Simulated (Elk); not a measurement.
Write the native input for Elk 11.2.3 (patched build) that does the following.

- Task: band structure
- Functional: PBEsol
- Potentials or basis: APW+lo
- rgkmax: 8
- k mesh: 3 × 3 × 5
- Occupations: fermi-dirac, width 0.05 eV
- Spin: no spin polarisation
- Band path: G-M-K-G-A-L-H-A
- Local orbitals added to the species files: ["Ca d", "P d"]
- tasks: [0, 21]
- Muffin-tin radii: P 2.15, Ca 2.34 bohr
- gmaxvr: 14
- lmaxapw: 10
- lmaxo: 10
- nrmtscf: 1.5
- nempty: 8
- epspot: 1e-06
- epsengy: 1e-05
- maxscl: 120
- tforce: yes

Crystal: CaP5.

```
CELL_PARAMETERS angstrom
6.13285 0.00000 0.00000
-3.06643 5.31121 0.00000
0.00000 0.00000 3.33839
ATOMIC_POSITIONS crystal
Ca 0.00000 0.00000 0.00000
P 0.50000 0.00000 0.50000
P 0.50000 0.50000 0.50000
P 0.00000 0.50000 0.50000
P 0.33333 0.66667 0.00000
P 0.66667 0.33333 0.00000
```

The cell was built by a generator and needn't be a form met in nature.

The input as run:

elk.in

```
tasks
  0
  21

xctype
  22

rgkmax
  8.0

gmaxvr
  14.0

lmaxapw
  10

lmaxo
  10

nrmtscf
  1.5

nempty
  8

epspot
  1e-06

epsengy
  1e-05

maxscl
  120

stype
  3

swidth
  0.001837466

tforce
  .true.

plot1d
  8 80
  0.0 0.0 0.0
  0.5 0.0 0.0
  0.3333333333 0.3333333333 0.0
  0.0 0.0 0.0
  0.0 0.0 0.5
  0.5 0.0 0.5
  0.3333333333 0.3333333333 0.5
  0.0 0.0 0.5

sppath
  './'

avec
  11.58940686341 0.00000000000 0.00000000000
  -5.79471288034 10.03673229037 0.00000000000
  0.00000000000 0.00000000000 6.30864279719

atoms
  2
  'Ca.in'
  1
  0.0000000000 0.0000000000 0.0000000000   0.000 0.000 0.000
  'P.in'
  5
  0.5000000000 0.0000000000 0.5000000000   0.000 0.000 0.000
  0.5000000000 0.5000000000 0.5000000000   0.000 0.000 0.000
  0.0000000000 0.5000000000 0.5000000000   0.000 0.000 0.000
  0.3333300000 0.6666700000 0.0000000000   0.000 0.000 0.000
  0.6666700000 0.3333300000 0.0000000000   0.000 0.000 0.000

ngridk
  3 3 5
```

Ca.in

```
 'Ca'                                       : spsymb
 'calcium'                                  : spname
  -20.0000                                  : spzn
   73057.72475                              : spmass
  0.447214E-06    2.3400    50.3684    500    : rminsp, rmt, rmaxsp, nrmt
   8                                        : nstsp
   1   0   1   2.00000  T                   : nsp, lsp, ksp, occsp, spcore
   2   0   1   2.00000  T
   2   1   1   2.00000  T
   2   1   2   4.00000  T
   3   0   1   2.00000  F
   3   1   1   2.00000  F
   3   1   2   4.00000  F
   4   0   1   2.00000  F
   1                                        : apword
    0.1500   0  F                           : apwe0, apwdm, apwve
   0                                        : nlx
  5    : nlorb
   0   2                                    : lorbl, lorbord
    0.1500   0  F                           : lorbe0, lorbdm, lorbve
    0.1500   1  F
   1   2                                    : lorbl, lorbord
    0.1500   0  F                           : lorbe0, lorbdm, lorbve
    0.1500   1  F
   0   2                                    : lorbl, lorbord
    0.1500   0  F                           : lorbe0, lorbdm, lorbve
   -1.7208   0  T
   1   2                                    : lorbl, lorbord
    0.1500   0  F                           : lorbe0, lorbdm, lorbve
   -1.0235   0  T
   2   2
    0.3000   0  F
    0.3000   1  F
```

P.in

```
 'P'                                        : spsymb
 'phosphorus'                               : spname
  -15.0000                                  : spzn
   56461.71230                              : spmass
  0.516398E-06    2.1500    39.7177    400    : rminsp, rmt, rmaxsp, nrmt
   7                                        : nstsp
   1   0   1   2.00000  T                   : nsp, lsp, ksp, occsp, spcore
   2   0   1   2.00000  T
   2   1   1   2.00000  T
   2   1   2   4.00000  T
   3   0   1   2.00000  F
   3   1   1   1.00000  F
   3   1   2   2.00000  F
   1                                        : apword
    0.1500   0  F                           : apwe0, apwdm, apwve
   0                                        : nlx
  4    : nlorb
   0   2                                    : lorbl, lorbord
    0.1500   0  F                           : lorbe0, lorbdm, lorbve
    0.1500   1  F
   1   2                                    : lorbl, lorbord
    0.1500   0  F                           : lorbe0, lorbdm, lorbve
    0.1500   1  F
   0   2                                    : lorbl, lorbord
    0.1500   0  F                           : lorbe0, lorbdm, lorbve
   -0.5151   0  T
   2   2
    0.3000   0  F
    0.3000   1  F
```

Potentials or basis: APW+lo.

Command:

```sh
$ OMP_NUM_THREADS=8 elk
```

It gave:

```yaml
Band_gap_along_the_path: none (metal or under the smearing width)
Density_of_states_at_the_Fermi_level: 3.83 states/eV per cell
```

Caveat: the k mesh is coarse (spacing up to 0.39 Å⁻¹), so the values aren't converged; some core charge leaks from the spheres.

It took 27 s on 8 threads of Arm Neoverse V1, with other jobs on the host, peak memory 0.6 GiB.
